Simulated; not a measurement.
# B3LYP/6-31G(d) (Cartesian functions) run of GaF (SMILES [F][Ga])

What is the electronic atomisation energy of GaF at B3LYP/6-31G* (Cartesian functions)? 

The calculation is run with an electronic-structure code.

30 further runs of the same task are left out: 30 set aside as unsound or not needed.

## (1) The molecule

The species is GaF (2 atoms), meant as a singlet with charge 0. As SMILES, `[F][Ga]`. The coordinates come from a PBE0-D4/def2-TZVP relaxation.

Bond lengths: F1–Ga2 1.787 Å.

## (2) A single-point energy at B3LYP/6-31G(d) (Cartesian functions)

Contents of molecule.yaml:

```yaml
crystal:
  periodic: [false, false, false]
  atoms:
    - {symbol: F, position_ang: [0.000000, -0.000000, 0.006300]}
    - {symbol: Ga, position_ang: [-0.000000, 0.000000, 1.792850]}
basis:
  gaussian: {orbitals: "6-31G*"}
hamiltonian: {xc: {name: B3LYP}}
accuracy: high
output: {orbitals: {seedname: orbitals}}
```

Command:

```console
dft run molecule.yaml --threads 1 --pin off --max-ram 3480MiB --events-out events.jsonl --progress --plain --runs-dir runs
```

Log:

```text
Warning: RAYON_NUM_THREADS=1 ignored (pool sized by the plan → 1); use --threads N
Functional definition: B3LYP
  name "B3LYP"
  parameter a0 = 0.2
  parameter ax = 0.72
  parameter ac = 0.81
  exchange = (1 - a0 - ax)*slater_x + ax*b88_x + a0*exact_x
  correlation = (1 - ac)*vwn_rpa_c + ac*lyp_c
808 factors; integrals over basis functions are off by at most 3.6e-9 eV
mean field evaluation 1: about -55087.4472 eV, gradient 4.1e1 eV
mean field evaluation 2: about -55050.6269 eV, gradient 1.5e2 eV
mean field evaluation 4: about -55090.1626 eV, gradient 5.8e0 eV
mean field evaluation 8: about -55090.2060 eV, gradient 2.6e-2 eV
mean field evaluation 16: about -55090.2060 eV, gradient 5.4e-8 eV
mean field -55090.20599955 eV, -2024.5277290005 hartree, gradient 6.2e-8 eV, S^2 0.000000; 0 other end points of the search recorded, 0 dependent functions left out
reference -55090.20602630 eV, -2024.5277299837 hartree; 20, 20 occupied and 30, 30 virtual orbitals, 808 factors
Total energy: -55090.20602630 eV, -2024.5277299837 hartree
```

Run time: 1.7 s. Hardware: 1 thread of Arm Neoverse V2, shared host; peak memory 0.11 GiB.

## (3) The F atom, same level

Contents of run.yaml:

```yaml
crystal:
  periodic: [false, false, false]
  atoms:
    - {symbol: F, position_ang: [0.000000, 0.000000, 0.000000]}
basis:
  gaussian: {orbitals: "6-31G*"}
magnetization: {spin_polarized: true, initial_magnetization: 1}
hamiltonian: {xc: {name: B3LYP}}
accuracy: high
```

Run the same way, it converges to -99.71554 Eh (log not shown).

## (4) The Ga atom, same level

Contents of input.yaml:

```yaml
crystal:
  periodic: [false, false, false]
  atoms:
    - {symbol: Ga, position_ang: [0.000000, 0.000000, 0.000000]}
basis:
  gaussian: {orbitals: "6-31G*"}
magnetization: {spin_polarized: true, initial_magnetization: 1}
hamiltonian: {xc: {name: B3LYP}}
accuracy: high
```

Command:

```console
dft run input.yaml --threads 1 --pin off --max-ram 3480MiB --events-out events.jsonl --progress --plain --runs-dir runs
```

Log:

```text
Warning: RAYON_NUM_THREADS=1 ignored (pool sized by the plan → 1); use --threads N
Functional definition: B3LYP
  name "B3LYP"
  parameter a0 = 0.2
  parameter ax = 0.72
  parameter ac = 0.81
  exchange = (1 - a0 - ax)*slater_x + ax*b88_x + a0*exact_x
  correlation = (1 - ac)*vwn_rpa_c + ac*lyp_c
315 factors; integrals over basis functions are off by at most 3.0e-9 eV
mean field evaluation 1: about -52370.7311 eV, gradient 7.7e0 eV
mean field evaluation 2: about -52370.7095 eV, gradient 9.2e0 eV
mean field evaluation 4: about -52370.8312 eV, gradient 9.1e-2 eV
mean field evaluation 8: about -52370.8328 eV, gradient 6.4e-4 eV
mean field evaluation 16: about -52370.7700 eV, gradient 2.3e0 eV
mean field evaluation 32: about -52370.8328 eV, gradient 4.8e-6 eV
mean field -52370.83282582 eV, -1924.5926081234 hartree, gradient 2.6e-8 eV, S^2 0.751691; 1 other end points of the search recorded, 0 dependent functions left out
reference -52370.83284790 eV, -1924.5926089350 hartree; 16, 15 occupied and 19, 20 virtual orbitals, 315 factors
Total energy: -52370.83284790 eV, -1924.5926089350 hartree
```

It took 2.5 s on 1 thread of Arm Neoverse V2, shared host; peak memory 0.099 GiB.

## (5) Outcome

At B3LYP/6-31G* (Cartesian functions):

```
                     quantity           value
       molecule: total energy  -2024.52773 Eh
        molecule: HOMO energy        -7.58 eV
        molecule: LUMO energy        -1.53 eV
      molecule: HOMO–LUMO gap         6.04 eV
         F atom: total energy    -99.71554 Eh
                 F atom: ⟨S²⟩           0.751
        Ga atom: total energy  -1924.59261 Eh
                Ga atom: ⟨S²⟩           0.752
electronic atomisation energy        5.975 eV
```

In words: Taking the molecule apart into free atoms costs 5.98 eV (577 kJ/mol), before zero-point energy and without spin-orbit coupling.
